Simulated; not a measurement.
# Ge3BiH2: what a guessed cell relaxes into

Where does this trial cell of Ge3BiH2 go when cell and atoms are let free?

Program: an electronic-structure code. Level of theory: DFT PBE, scalar-relativistic, plane waves, PAW. These are calculated values, not measurements.

## Step 1: The system as given

It takes space group P4/mmm (No. 123, tetragonal). Conventional cell: a = 4.028 Å, b = 4.028 Å, c = 7.073 Å, α = 90.00°, β = 90.00°, γ = 90.00°. Ge (site symmetry mmm) has 4 Ge at 2.85 Å and 4 H at 3.04 Å in its first shell of neighbours. Ge (site symmetry 4/mmm) has 2 H at 1.25 Å in its first shell of neighbours. Bi (site symmetry 4/mmm) has 4 Ge at 2.85 Å and 8 H at 3.11 Å in its first shell of neighbours. H (site symmetry 4mm) is surrounded by 1 Ge at 1.25 Å.

As a file:

```cif
data_structure
_symmetry_space_group_name_H-M 'P4/mmm'
_symmetry_Int_Tables_number 123
_cell_length_a 4.0277
_cell_length_b 4.0277
_cell_length_c 7.0728
_cell_angle_alpha 90.000
_cell_angle_beta 90.000
_cell_angle_gamma 90.000
_cell_volume 114.74
loop_
_atom_site_label
_atom_site_type_symbol
_atom_site_symmetry_multiplicity
_atom_site_Wyckoff_symbol
_atom_site_fract_x
_atom_site_fract_y
_atom_site_fract_z
_atom_site_occupancy
Ge1 Ge 2 f 0.00000 0.50000 0.00000 1
Ge2 Ge 1 b 0.00000 0.00000 0.50000 1
Bi1 Bi 1 d 0.50000 0.50000 0.50000 1
H1 H 2 g 0.00000 0.00000 0.32290 1
```

Recipe of the guess: random cell by space group and Wyckoff sites (P4/mmm, No. 123). Lengths come from tabulated atomic sizes and are only a guess.

## Step 2: A first look at the guess

The input, input.yaml:

```yaml
crystal:
  lattice:
    - [4.02774544, 0.0, 0.0]
    - [0.0, 4.02774544, 0.0]
    - [0.0, 0.0, 7.07281271]
  atoms:
    - { symbol: Ge, position: [0.0, 0.5, 0.0] }
    - { symbol: Ge, position: [0.5, 0.0, 0.0] }
    - { symbol: Ge, position: [0.0, 0.0, 0.5] }
    - { symbol: Bi, position: [0.5, 0.5, 0.5] }
    - { symbol: H, position: [0.0, 0.0, 0.3228988] }
    - { symbol: H, position: [0.0, 0.0, 0.6771012] }
basis:
  ecutwfc: 420
kpoints:
  mp_grid: { grid: [4, 4, 4] }
hamiltonian:
  xc: pbe
scf:
  occupations: { method: gaussian, width: 0.1 }
  lower_state_search: "off"
output:
  forces: true
  stress: true
  eigenvalues: true
```

The run is started by

```
$ dft run input.yaml --threads 1 --pin off --max-ram 2560MiB --backend cpu --events-out ev --progress --plain --runs-dir out
```

What it wrote, cut to the lines that bear on the results:

```text
[...]
SCF converged after 9 iterations
Free energy (F): -25307.235452 eV
[...]
E sigma→0 (E₀):  -25307.227116 eV
Entropy (-TS):   -0.016672 eV (-2.779 meV/atom)
Fermi energy:    8.029704 eV
[...]
--- Forces (eV/Å), atoms counted from 1 ---
  atom   1  Ge     0.00000000     0.00000000     0.00000000
  atom   2  Ge     0.00000000     0.00000000     0.00000000
  atom   3  Ge    -0.00000000     0.00000000     0.00000000
  atom   4  Bi     0.00000000     0.00000000     0.00000000
  atom   5  H      0.00000000     0.00000000    -8.47160980
  atom   6  H      0.00000000     0.00000000     8.47160980
[...]
--- Stress (GPa, compression-positive) ---
        1.522045       0.000000       0.000000
        0.000000       1.522045       0.000000
        0.000000       0.000000      27.105405
  P = ⅓ Tr σ = 10.0498 GPa (100.498 kbar)
--- Band table (eV; the first three rows and the last of 18) ---
[...]
```

Wall time 3.6 s (1 thread of Intel Xeon at 2.60GHz (Ice Lake), shared host); peak memory 0.45 GiB.

Read-out: pressure 10.0 GPa, largest force 8.47 eV/Å, gap on this mesh none (metal). A cheap, loose relaxation comes first.

## Step 3: Rough relaxation on the coarse mesh

input.yaml: that of step 2 with these lines changed.

```diff
@@ -25 +25,6 @@
   eigenvalues: true
+relax:
+  adjacent_minimum: "off"
+  f_tol: 0.04
+  max_steps: 70
+  cell: { stress_tol: 0.4 }
```

The run is started by

```
$ dft run input.yaml --threads 1 --pin off --max-ram 2560MiB --backend cpu --events-out ev --progress --plain --runs-dir out
```

What it wrote:

```text
Warning: RAYON_NUM_THREADS=1 ignored (pool sized by the plan → 1); use --threads N
Engine: dft, x86_64-unknown-linux-gnu
Pseudopotentials: kind: paw
Pseudopotential: Ge, paw, valence charge 14, recommended cutoff 420 eV (normal), Ge.paw
Pseudopotential: Bi, paw, valence charge 15, recommended cutoff 420 eV (normal), Bi.paw
Pseudopotential: H, paw, valence charge 1, recommended cutoff 420 eV (normal), H.paw
Functional definition: PBE
  parameter kappa = 0.804
  parameter beta = 0.06672455060314922
  exchange = pbe_x(kappa = kappa, mu = beta*pi^2/3)
  correlation = pbe_c(beta = beta)
Crystal: 6 atoms, lattice volume = 114.740 Å³
Basis set: ecut = 420 eV, 2239 PW (Γ), exchange–correlation on 54×54×96 points (8 copies of the dense FFT grid, shifted against one another)
Bands: 36, of which v1, the nominal top of the filled ones, is band 30 counted from 1 (29 counted from 0)
Symmetry: 16 space group operations
Space group: P4/mmm (ITA 123), of the structure as read, at distance tolerance 4.9e-5 Å
k-points: 18 of 64
Non-local potential: Ge, projectors of the file, l = 0: 2, l = 1: 2, l = 2: 3, l = 3: 1
Non-local potential: Bi, projectors of the file, l = 0: 2, l = 1: 2, l = 2: 2, l = 3: 2
Non-local potential: H, projectors of the file, l = 0: 2, l = 1: 1
PAW form: soft (Blöchl's): semilocal exchange-correlation on the pseudo side does not see the compensation charge
PAW one-centre angular grid: Ge, 590 points (default); XC on 64 Gauss nodes
PAW one-centre angular grid: Bi, 590 points (default); XC on 64 Gauss nodes
PAW one-centre angular grid: H, 110 points (default); XC on 64 Gauss nodes
Initial density: superposition of atomic densities (neutral atoms: chi_scale 0, normalization atom), corrected by the library's trained network
Initial wavefunctions: pseudopotential atomic-orbital guess
Functional: x = pbe(κ = 0.804, μ = 0.2195149727645171), c = pbe(β = 0.06672455060314922)
SCF iter   1: F=—  HF=-25307.251664 eV  |F-HF|=—  |Δ(HF+E_count)|=         —  Δρ=5.32e-3  dr2=1.09e-1  ethr=1.77e-3  ⟨swp⟩=6.6  Hψ=2548  notcnv=0
preconditioner: auto → Kerker (q_TF=auto, 2.442 Å⁻¹)  [metal: Δε(μ)=0.033 eV  Ē_g=21.187 eV  σ=0.100 eV  W_gap=0.19  n_scr=36 (ndim 8)  ℏωp=26.6 eV  f_vac=0.000  D(μ)=2.56/eV (n_scr^D=16)]
SCF iter   2: F=—  HF=-25307.239684 eV  |F-HF|=—  |Δ(HF+E_count)|=   1.20e-2  Δρ=2.82e-3  dr2=2.96e-2  ethr=1.85e-4  ⟨swp⟩=1.0  Hψ=792  notcnv=0
SCF iter   3: F=—  HF=-25307.235797 eV  |F-HF|=—  |Δ(HF+E_count)|=   3.89e-3  Δρ=9.32e-4  dr2=1.38e-3  ethr=5.01e-5  ⟨swp⟩=1.9  Hψ=675  notcnv=0
SCF iter   4: F=—  HF=-25307.235403 eV  |F-HF|=—  |Δ(HF+E_count)|=   3.94e-4  Δρ=4.54e-4  dr2=3.73e-4  ethr=2.34e-6  ⟨swp⟩=2.0  Hψ=1140  notcnv=0
SCF iter   5: F=—  HF=-25307.235342 eV  |F-HF|=—  |Δ(HF+E_count)|=   6.03e-5  Δρ=1.28e-4  dr2=6.16e-5  ethr=6.33e-7  ⟨swp⟩=2.2  Hψ=1091  notcnv=0
SCF iter   6: F=—  HF=-25307.235452 eV  |F-HF|=—  |Δ(HF+E_count)|=   1.10e-4  Δρ=5.52e-5  dr2=1.06e-5  ethr=1.04e-7  ⟨swp⟩=2.3  Hψ=1130  notcnv=0  defer=2
SCF iter   7: F=—  HF=-25307.235453 eV  |F-HF|=—  |Δ(HF+E_count)|=   5.87e-7  Δρ=2.96e-5  dr2=1.25e-6  ethr=1.80e-8  ⟨swp⟩=2.0  Hψ=1153  notcnv=0  defer=2
SCF iter   8: F=—  HF=-25307.235452 eV  |F-HF|=—  |Δ(HF+E_count)|=   1.09e-6  Δρ=1.16e-5  dr2=2.83e-7  ethr=2.12e-9  ⟨swp⟩=2.0  Hψ=1161  notcnv=0  defer=2
SCF iter   9: F=-25307.235452 eV  HF=-25307.235452 eV  |F-HF|=3.74e-8  |Δ(HF+E_count)|=  3.27e-11  Δρ=3.68e-6  dr2=5.88e-8  ethr=1.69e-10  ⟨swp⟩=9.4  Hψ=2442  notcnv=0
SCF 1 converged in 9 iterations: F = -25307.235452 eV  dr2 = 5.88e-8
relax step   1: F+E_penalty+E_count = -25307.23545181 eV  Δ(F+E_penalty+E_count) = +0.000e0 eV  max|allowed force component| = 8.472e0 eV/Å  Δτ_max = 0.0000 Å  P = +10.050 GPa  Ω = 114.740 Å³  (9 SCF iters, dr2 threshold 1.00e-7 eV, accepted)
Crystal: 6 atoms, lattice volume = 112.904 Å³
Basis set: ecut = 420 eV, 2191 PW (Γ), exchange–correlation on 54×54×96 points (8 copies of the dense FFT grid, shifted against one another)
Initial density: handed on by an earlier stage of this run
Initial wavefunctions: those handed on with the density
iter 1 solved again at ethr=4.44e-4 eV; its pass at ethr=3.10e-3 eV (dr2=2.62e-1 eV) is discarded
SCF iter   1: F=—  HF=-25308.913274 eV  |F-HF|=—  |Δ(HF+E_count)|=         —  Δρ=1.68e-2  dr2=2.64e-1  ethr=4.44e-4  ⟨swp⟩=1.0  Hψ=3309  notcnv=0
preconditioner: auto → Resta (q_TF=auto, 2.449 Å⁻¹)  ε∞=2.6  [insulator: Δε(μ)=0.196 eV  Ē_g=20.977 eV  σ=0.100 eV  W_gap=0.54  n_scr=36 (ndim 8)  ℏωp=26.8 eV  f_vac=0.000  D(μ)=2.06/eV (n_scr^D=14)  ε∞_Penn≈2.6]
SCF iter   2: F=—  HF=-25308.881567 eV  |F-HF|=—  |Δ(HF+E_count)|=   3.17e-2  Δρ=8.60e-3  dr2=5.47e-2  ethr=4.44e-4  ⟨swp⟩=2.0  Hψ=865  notcnv=0
preconditioner: auto → Kerker (q_TF=auto, 2.449 Å⁻¹)  [metal: Δε(μ)=0.075 eV  Ē_g=21.005 eV  σ=0.100 eV  W_gap=0.40  n_scr=36 (ndim 8)  ℏωp=26.8 eV  f_vac=0.000  D(μ)=3.78/eV (n_scr^D=36)]
SCF iter   3: F=—  HF=-25308.876981 eV  |F-HF|=—  |Δ(HF+E_count)|=   4.59e-3  Δρ=4.48e-3  dr2=1.45e-2  ethr=9.27e-5  ⟨swp⟩=1.0  Hψ=784  notcnv=0  defer=1
SCF iter   4: F=—  HF=-25308.875434 eV  |F-HF|=—  |Δ(HF+E_count)|=   1.55e-3  Δρ=9.66e-4  dr2=2.57e-3  ethr=2.46e-5  ⟨swp⟩=2.0  Hψ=1027  notcnv=0  defer=1
SCF iter   5: F=—  HF=-25308.874416 eV  |F-HF|=—  |Δ(HF+E_count)|=   1.02e-3  Δρ=3.47e-4  dr2=2.18e-4  ethr=4.36e-6  ⟨swp⟩=2.0  Hψ=1115  notcnv=0  defer=1
SCF iter   6: F=—  HF=-25308.874415 eV  |F-HF|=—  |Δ(HF+E_count)|=   1.07e-6  Δρ=1.19e-4  dr2=2.16e-5  ethr=3.69e-7  ⟨swp⟩=2.0  Hψ=1153  notcnv=0  defer=1
SCF iter   7: F=—  HF=-25308.874411 eV  |F-HF|=—  |Δ(HF+E_count)|=   3.94e-6  Δρ=5.78e-5  dr2=3.90e-6  ethr=3.66e-8  ⟨swp⟩=2.0  Hψ=1151  notcnv=0  defer=1
SCF iter   8: F=-25308.874410 eV  HF=-25308.874410 eV  |F-HF|=2.75e-8  |Δ(HF+E_count)|=   7.81e-7  Δρ=1.78e-5  dr2=4.50e-7  ethr=1.02e-9  ⟨swp⟩=6.7  Hψ=2932  notcnv=0
SCF 2 converged in 8 iterations: F = -25308.874410 eV  dr2 = 4.50e-7
relax step   2: F+E_penalty+E_count = -25308.87441011 eV  Δ(F+E_penalty+E_count) = -1.639e0 eV  max|allowed force component| = 3.761e0 eV/Å  Δτ_max = 0.1988 Å  P = +3.752 GPa  Ω = 112.904 Å³  energy of the carried Pulay correction = +8.264e-4 eV  (8 SCF iters, dr2 threshold 6.00e-7 eV, accepted)
Crystal: 6 atoms, lattice volume = 109.685 Å³
Basis set: ecut = 420 eV, 2149 PW (Γ), exchange–correlation on 54×54×96 points (8 copies of the dense FFT grid, shifted against one another)
iter 1 solved again at ethr=9.14e-5 eV; its pass at ethr=3.10e-3 eV (dr2=5.39e-2 eV) is discarded
SCF iter   1: F=—  HF=-25309.450793 eV  |F-HF|=—  |Δ(HF+E_count)|=         —  Δρ=9.47e-3  dr2=5.45e-2  ethr=9.14e-5  ⟨swp⟩=1.1  Hψ=3558  notcnv=0
preconditioner: auto → Kerker (q_TF=auto, 2.460 Å⁻¹)  [metal: Δε(μ)=0.064 eV  Ē_g=20.954 eV  σ=0.100 eV  W_gap=0.32  n_scr=28 (ndim 8)  ℏωp=27.2 eV  f_vac=0.000  D(μ)=2.70/eV (n_scr^D=16)]
SCF iter   2: F=—  HF=-25309.446412 eV  |F-HF|=—  |Δ(HF+E_count)|=   4.38e-3  Δρ=5.53e-3  dr2=1.96e-2  ethr=9.14e-5  ⟨swp⟩=1.3  Hψ=653  notcnv=0
SCF iter   3: F=—  HF=-25309.443010 eV  |F-HF|=—  |Δ(HF+E_count)|=   3.40e-3  Δρ=7.37e-4  dr2=4.65e-4  ethr=3.33e-5  ⟨swp⟩=2.0  Hψ=1139  notcnv=0
SCF iter   4: F=—  HF=-25309.442716 eV  |F-HF|=—  |Δ(HF+E_count)|=   2.94e-4  Δρ=3.79e-4  dr2=1.86e-4  ethr=7.89e-7  ⟨swp⟩=2.0  Hψ=1166  notcnv=0
SCF iter   5: F=—  HF=-25309.442752 eV  |F-HF|=—  |Δ(HF+E_count)|=   3.65e-5  Δρ=9.39e-5  dr2=9.62e-6  ethr=3.15e-7  ⟨swp⟩=2.0  Hψ=1019  notcnv=0
SCF iter   6: F=—  HF=-25309.442751 eV  |F-HF|=—  |Δ(HF+E_count)|=   1.32e-6  Δρ=2.45e-5  dr2=9.57e-7  ethr=1.63e-8  ⟨swp⟩=2.0  Hψ=1161  notcnv=0
SCF iter   7: F=-25309.442751 eV  HF=-25309.442751 eV  |F-HF|=4.17e-7  |Δ(HF+E_count)|=   2.03e-7  Δρ=1.30e-5  dr2=1.67e-7  ethr=1.02e-9  ⟨swp⟩=6.0  Hψ=2695  notcnv=0
SCF 3 converged in 7 iterations: F = -25309.442751 eV  dr2 = 1.67e-7
relax step   3: F+E_penalty+E_count = -25309.44275070 eV  Δ(F+E_penalty+E_count) = -5.683e-1 eV  max|allowed force component| = 2.062e0 eV/Å  Δτ_max = 0.1406 Å  P = +1.854 GPa  Ω = 109.685 Å³  energy of the carried Pulay correction = +2.308e-3 eV  (7 SCF iters, dr2 threshold 6.00e-7 eV, accepted)
[... from here on, the SCF cycles and remarks between the steps are left out ...]
relax step   4: F+E_penalty+E_count = -25309.84379485 eV  Δ(F+E_penalty+E_count) = -4.010e-1 eV  max|allowed force component| = 1.233e0 eV/Å  Δτ_max = 0.1775 Å  P = +0.736 GPa  Ω = 105.472 Å³  energy of the carried Pulay correction = +4.311e-3 eV  (7 SCF iters, dr2 threshold 6.00e-7 eV, accepted)
relax step   5: F+E_penalty+E_count = -25310.00104701 eV  Δ(F+E_penalty+E_count) = -1.573e-1 eV  max|allowed force component| = 1.337e-1 eV/Å  Δτ_max = 0.2000 Å  P = -0.876 GPa  Ω = 106.315 Å³  energy of the carried Pulay correction = +3.904e-3 eV  (7 SCF iters, dr2 threshold 6.00e-7 eV, accepted)
relax step   6: F+E_penalty+E_count = -25310.15162178 eV  Δ(F+E_penalty+E_count) = -1.506e-1 eV  max|allowed force component| = 1.508e-1 eV/Å  Δτ_max = 0.1014 Å  P = -0.041 GPa  Ω = 102.114 Å³  energy of the carried Pulay correction = +5.964e-3 eV  (7 SCF iters, dr2 threshold 6.00e-7 eV, accepted)
relax step   7: F+E_penalty+E_count = -25310.20628474 eV  Δ(F+E_penalty+E_count) = -5.466e-2 eV  max|allowed force component| = 4.102e-1 eV/Å  Δτ_max = 0.1121 Å  P = +0.933 GPa  Ω = 99.445 Å³  energy of the carried Pulay correction = +7.316e-3 eV  (6 SCF iters, dr2 threshold 6.00e-7 eV, accepted)
relax step   8: F+E_penalty+E_count = -25310.24771362 eV  Δ(F+E_penalty+E_count) = -4.143e-2 eV  max|allowed force component| = 2.112e-1 eV/Å  Δτ_max = 0.0276 Å  P = +0.095 GPa  Ω = 100.718 Å³  energy of the carried Pulay correction = +6.667e-3 eV  (5 SCF iters, dr2 threshold 6.00e-7 eV, accepted)
relax step   9: F+E_penalty+E_count = -25310.25744633 eV  Δ(F+E_penalty+E_count) = -9.733e-3 eV  max|allowed force component| = 7.078e-2 eV/Å  Δτ_max = 0.0904 Å  P = +0.144 GPa  Ω = 100.243 Å³  energy of the carried Pulay correction = +6.908e-3 eV  (5 SCF iters, dr2 threshold 6.00e-7 eV, accepted)
relax step  10: F+E_penalty+E_count = -25310.25900668 eV  Δ(F+E_penalty+E_count) = -1.560e-3 eV  max|allowed force component| = 3.596e-3 eV/Å  Δτ_max = 0.0264 Å  P = -0.007 GPa  Ω = 100.619 Å³  energy of the carried Pulay correction = +6.717e-3 eV  (5 SCF iters, dr2 threshold 3.13e-7 eV, accepted)
Basis set: ecut = 420 eV, 1943 PW (Γ), exchange–correlation on 60×60×80 points (8 copies of the dense FFT grid, shifted against one another)
Initial wavefunctions: pseudopotential atomic-orbital guess (no wavefunctions were taken with the density)
iter 1 solved again at ethr=1.38e-7 eV; its pass at ethr=3.10e-3 eV (dr2=8.17e-5 eV) is discarded
SCF iter   1: F=—  HF=-25310.251793 eV  |F-HF|=—  |Δ(HF+E_count)|=         —  Δρ=9.90e-4  dr2=2.48e-5  ethr=1.38e-7  ⟨swp⟩=3.2  Hψ=3972  notcnv=0
preconditioner: auto → Resta (q_TF=auto, 2.496 Å⁻¹)  ε∞=2.8  [insulator: Δε(μ)=0.203 eV  Ē_g=20.962 eV  σ=0.100 eV  W_gap=0.82  n_scr=28 (ndim 8)  ℏωp=28.4 eV  f_vac=0.000  D(μ)=0.50/eV (n_scr^D=0)  ε∞_Penn≈2.8]
SCF iter   2: F=—  HF=-25310.256034 eV  |F-HF|=—  |Δ(HF+E_count)|=   4.24e-3  Δρ=5.02e-4  dr2=7.26e-6  ethr=4.21e-8  ⟨swp⟩=2.0  Hψ=1174  notcnv=0
SCF iter   3: F=—  HF=-25310.257402 eV  |F-HF|=—  |Δ(HF+E_count)|=   1.37e-3  Δρ=7.41e-5  dr2=1.81e-7  ethr=1.23e-8  ⟨swp⟩=2.3  Hψ=948  notcnv=0
SCF iter   4: F=—  HF=-25310.257438 eV  |F-HF|=—  |Δ(HF+E_count)|=   3.60e-5  Δρ=5.02e-6  dr2=8.51e-9  ethr=3.06e-10  ⟨swp⟩=2.0  Hψ=1181  notcnv=0
SCF iter   5: F=-25310.257439 eV  HF=-25310.257439 eV  |F-HF|=5.41e-9  |Δ(HF+E_count)|=   6.72e-8  Δρ=1.40e-6  dr2=1.04e-9  ethr=6.51e-12  ⟨swp⟩=5.2  Hψ=2521  notcnv=0
SCF 11 converged in 5 iterations: F = -25310.257439 eV  dr2 = 1.04e-9
relax step  11: F+E_penalty+E_count = -25310.25743852 eV  Δ(F+E_penalty+E_count) = +1.568e-3 eV  max|allowed force component| = 3.593e-3 eV/Å  Δτ_max = 0.0000 Å  P = -0.025 GPa  Ω = 100.619 Å³  stress off target by 7.09e-2 GPa  SCF on the basis re-selected at this cell (its energy is not comparable with the rows above)  (5 SCF iters)
basis re-selected at this cell: Δ(F+E_penalty+E_count) = +1.568e-3 eV, ΔP = -0.018 GPa vs the last step (what re-selecting the basis moved, of the pressure what is left beyond the Pulay correction that the steps carried, after the strain that the cell walked since its last selection, with what the two solves' SCF thresholds leave and, on support functions, any second-order correction that the steps lacked; it is no measure of the basis error at this ecutwfc). The dense FFT grid was sized anew with the basis: this SCF ran on 30×30×40 points, the steps before it on 27×27×48, so part of this shift can come from that change (see relax.cell in the input reference). This SCF's stress stands 7.09e-2 GPa from its target on what of the cell is left free (relax.cell.stress_tol is 4.00e-1 GPa) and its largest allowed force component is 3.59e-3 eV/Å (relax.f_tol is 4.00e-2 eV/Å): within both
SCF converged after 5 iterations
Free energy (F): -25310.257439 eV
Harris-Foulkes:  -25310.257439 eV  (|F-HF|=5.41e-9)
Internal energy: -25310.254951 eV  (E = F + TS)
E sigma→0 (E₀):  -25310.256195 eV
Entropy (-TS):   -0.002488 eV (-0.415 meV/atom)
Fermi energy:    9.734418 eV
--- Per-component energies (eV) ---
  E_band       = -498.467734
  E_kinetic    = 656.487420
  E_local      = -8266.433172  (includes V_loc(G=0)·N_el)
  E_nonlocal   = 1806.148167
  E_hartree    = 3433.575367
  E_xc         = -394.497355
  E_vxc        = -358.996821  (∫ρ·V_xc dr)
  E_paw        = -16711.113966  (= ΣΔE_a)
  E_vpaw       = -1202.823971  (= ΣTr[D̂ρ^β])
  E_aug_tail   = -0.001934  (compensation charges beyond the density's cutoff)
  E_ewald      = -5834.419480
  E_smearing   = -0.002488  (= −TS)
  E_closure    = 0.000000  (closes the sum)
  Σ components = -25310.257439   (vs F -25310.257439, Δ=0.00e0)
--- Forces (eV/Å), atoms counted from 1 ---
  atom   1  Ge     0.00000000     0.00000000     0.00000000
  atom   2  Ge    -0.00000000     0.00000000     0.00000000
  atom   3  Ge     0.00000000     0.00000000     0.00000000
  atom   4  Bi     0.00000000     0.00000000     0.00000000
  atom   5  H      0.00000000     0.00000000    -0.00359294
  atom   6  H      0.00000000     0.00000000     0.00359294
  max |Σ_I F_I| component: 9.90e-29 eV/Å
--- Stress (GPa, compression-positive) ---
       -0.002568       0.000000       0.000000
        0.000000      -0.002568       0.000000
        0.000000       0.000000      -0.070857
  P = ⅓ Tr σ = -0.0253 GPa (-0.253 kbar)
--- Band table (eV; the first three rows and the last of 18) ---
  k-point 0: bands = ["-15.1560", "-15.1524", "-15.1267", "-15.1267", "-15.1066", "-15.0998", "-15.0862", "-15.0862", "-15.0413", "-15.0096", "-14.9559", "-14.9429", "-14.9346", "-14.9138", "-14.9138", "-12.9925", "-12.9866", "-12.9720", "-12.9720", "-12.9710", "-3.2980", "-0.0859", "3.2367", "3.2446", "4.8249", "6.6811", "6.6811", "9.1406", "9.3589", "9.3589", "9.5081", "11.8305", "14.0075", "14.0075", "14.1010", "14.1365"]
  k-point 1: bands = ["-15.1559", "-15.1523", "-15.1262", "-15.1262", "-15.1062", "-15.0996", "-15.0861", "-15.0861", "-15.0412", "-15.0096", "-14.9559", "-14.9431", "-14.9348", "-14.9143", "-14.9143", "-12.9923", "-12.9866", "-12.9724", "-12.9724", "-12.9710", "-3.0688", "-0.8523", "2.9661", "4.8399", "4.8461", "6.9445", "6.9445", "7.8900", "8.7660", "8.7660", "10.7840", "11.2668", "12.3633", "14.2653", "14.2653", "15.3337"]
  k-point 2: bands = ["-15.1557", "-15.1523", "-15.1257", "-15.1257", "-15.1058", "-15.0993", "-15.0860", "-15.0860", "-15.0412", "-15.0096", "-14.9559", "-14.9433", "-14.9350", "-14.9147", "-14.9147", "-12.9920", "-12.9867", "-12.9728", "-12.9728", "-12.9710", "-2.6723", "-1.6314", "3.0029", "4.8679", "6.3828", "7.5432", "7.5432", "7.8467", "7.8958", "7.8958", "8.8579", "10.8938", "13.3830", "14.8741", "14.8741", "15.1633"]
  k-point 17: bands = ["-15.1472", "-15.1472", "-15.1421", "-15.1114", "-15.1019", "-15.0754", "-15.0754", "-15.0752", "-15.0553", "-15.0553", "-14.9497", "-14.9417", "-14.9264", "-14.9153", "-14.9153", "-13.0120", "-12.9785", "-12.9785", "-12.9701", "-12.9544", "-0.5601", "1.0883", "1.9543", "1.9703", "1.9703", "4.7086", "4.7086", "5.2075", "9.9225", "10.7062", "11.6854", "11.6854", "11.9800", "15.9888", "15.9888", "16.1257"]
--- Relaxed structure (10 steps of the walk, 10 accepted, 1 SCFs on fresh bases) ---
  F+E_penalty+E_count = -25310.25743852 eV   max|allowed force component| = 3.593e-3 eV/Å   (the final SCF, on the basis selected at the relaxed cell)
  cell:  # Å, volume = 100.6189 Å³
    - [4.1980283567367795, -1.2820754462830179e-33, 0.0]
    - [-1.2820754462830179e-33, 4.1980283567367795, 0.0]
    - [0.0, 0.0, 5.709379787917585]
  atoms:
    - { symbol: Ge, position: [2.705675716090752e-34, 0.5, 6.540437954381355e-19] }
    - { symbol: Ge, position: [0.5, 2.406004940614849e-35, 6.540437954381355e-19] }
    - { symbol: Ge, position: [-9.293646449410395e-35, -1.191912200081399e-35, 0.5] }
    - { symbol: Bi, position: [0.5, 0.5, 0.5] }
    - { symbol: H, position: [-9.648535096643252e-35, 4.085889030641422e-37, 0.1784015408921898] }
    - { symbol: H, position: [-9.573821697225809e-35, -1.459246082371938e-36, 0.8215984591078102] }
```

Wall time 44 s (1 thread of Intel Xeon at 2.60GHz (Ice Lake), shared host); peak memory 0.47 GiB.

Step by step:

| step | energy from step 1 (eV/cell) | largest force component (eV/Å) | pressure (GPa) | volume (Å³) |
| --- | --- | --- | --- | --- |
| 1 | 0.0000 | 8.4716 | 10.05 | 114.74 |
| 2 | -1.6390 | 3.7607 | 3.75 | 112.90 |
| 3 | -2.2073 | 2.0625 | 1.85 | 109.68 |
| 4 | -2.6083 | 1.2325 | 0.74 | 105.47 |
| 5 | -2.7656 | 0.1337 | -0.88 | 106.32 |
| 6 | -2.9162 | 0.1508 | -0.04 | 102.11 |
| 7 | -2.9708 | 0.4102 | 0.93 | 99.44 |
| 8 | -3.0123 | 0.2112 | 0.10 | 100.72 |
| 9 | -3.0220 | 0.0708 | 0.14 | 100.24 |
| 10 | -3.0236 | 0.0036 | -0.01 | 100.62 |
| 11 | -3.0220 | 0.0036 | -0.03 | 100.62 |

Step 1 is the start. Step 11 repeats the geometry before it on a plane-wave basis chosen anew for that cell, so its energy need not be comparable with the rows above.

|  | before | after | change |
| --- | --- | --- | --- |
| a (Å) | 4.028 | 4.198 | +4.2 % |
| b (Å) | 4.028 | 4.198 | +4.2 % |
| c (Å) | 7.073 | 5.709 | -19.3 % |
| volume (Å³/atom) | 19.12 | 16.77 | -12.3 % |
| shortest distance (Å) | 1.253 | 1.836 | +46.6 % |
| space group (0.01 Å) | P4/mmm | P4/mmm | same |

Forces and stress were held to the start's 16 operations: a distortion of lower symmetry was not tested.

(Continued in part 2 of 3.)
